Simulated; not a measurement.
# YbNi2B2C (I4/mmm): which magnetic order lies lowest

Method: DFT PBE+U (U_eff = 6 eV on Yb 4f), scalar-relativistic, plane waves, PAW.

### 1 Starting point

It takes space group I4/mmm (No. 139, tetragonal). Conventional cell: a = 3.583 Å, b = 3.583 Å, c = 10.224 Å, α = 90.00°, β = 90.00°, γ = 90.00°. Around Yb (site symmetry 4/mmm) lie 4 C at 2.53 Å. Ni (site symmetry -4m2) is surrounded by 4 B at 2.09 Å. Around B (site symmetry 4mm) lie 1 C at 1.48 Å and 4 Ni at 2.09 Å. Around C (site symmetry 4/mmm) lie 2 B at 1.48 Å.

Structure file:

```cif
data_structure
_symmetry_space_group_name_H-M 'P 1'
_symmetry_Int_Tables_number 1
_cell_length_a 5.7056
_cell_length_b 5.7056
_cell_length_c 5.7056
_cell_angle_alpha 143.399
_cell_angle_beta 143.399
_cell_angle_gamma 52.727
_cell_volume 65.64
loop_
_atom_site_label
_atom_site_type_symbol
_atom_site_fract_x
_atom_site_fract_y
_atom_site_fract_z
_atom_site_occupancy
Yb1 Yb 0.50000 0.50000 0.00000 1
Ni1 Ni 0.75000 0.25000 0.50000 1
Ni2 Ni 0.25000 0.75000 0.50000 1
B1 B 0.14459 0.14459 0.00000 1
B2 B 0.85541 0.85541 0.00000 1
C1 C 0.00000 0.00000 0.00000 1
```

An earlier run at PBE+U (U_eff = 6 eV on Yb 4f) left this cell at 10.939 Å³/atom and 0.00 GPa (16×16×16 mesh).

### 2 Coarse mesh, to find the state of the open shells

input.yaml

```yaml
crystal:
  lattice:
    - [-1.7915773129, 1.7915773129, 5.1122102113]
    - [1.7915773129, -1.7915773129, 5.1122102113]
    - [1.7915773129, 1.7915773129, -5.1122102113]
  atoms:
    - { symbol: Yb, position: [0.5, 0.5, 0.0] }
    - { symbol: Ni, position: [0.75, 0.25, 0.5], spin: 0.8 }
    - { symbol: Ni, position: [0.25, 0.75, 0.5], spin: -0.8 }
    - { symbol: B, position: [0.144593646, 0.144593646, 0.0] }
    - { symbol: B, position: [0.855406354, 0.855406354, 0.0] }
    - { symbol: C, position: [0.0, 0.0, 0.0] }
basis:
  ecutwfc: 420
  ecutrho_ratio: 4
kpoints:
  mp_grid: { grid: [5, 5, 5] }
hamiltonian:
  xc: pbe
  hubbard: { sites: [{ species: Yb, l: f, u_eff: 6.0 }] }
scf:
  occupations: { method: gaussian, width: 0.05 }
output:
  forces: true
  stress: true
  eigenvalues: true
  populations: true
  hubbard: { sites: [{ species: Yb, l: f }] }
magnetization:
  spin_polarized: true
```

Command:

```sh
$ dft run input.yaml --threads 4 --pin off --max-ram 10240MiB --backend cpu --events-out ev --progress --plain --runs-dir out
```

What time and memory should one allow on 4 threads of Arm Neoverse V2, shared host?

About 21 s, with a peak of 0.52 GiB.
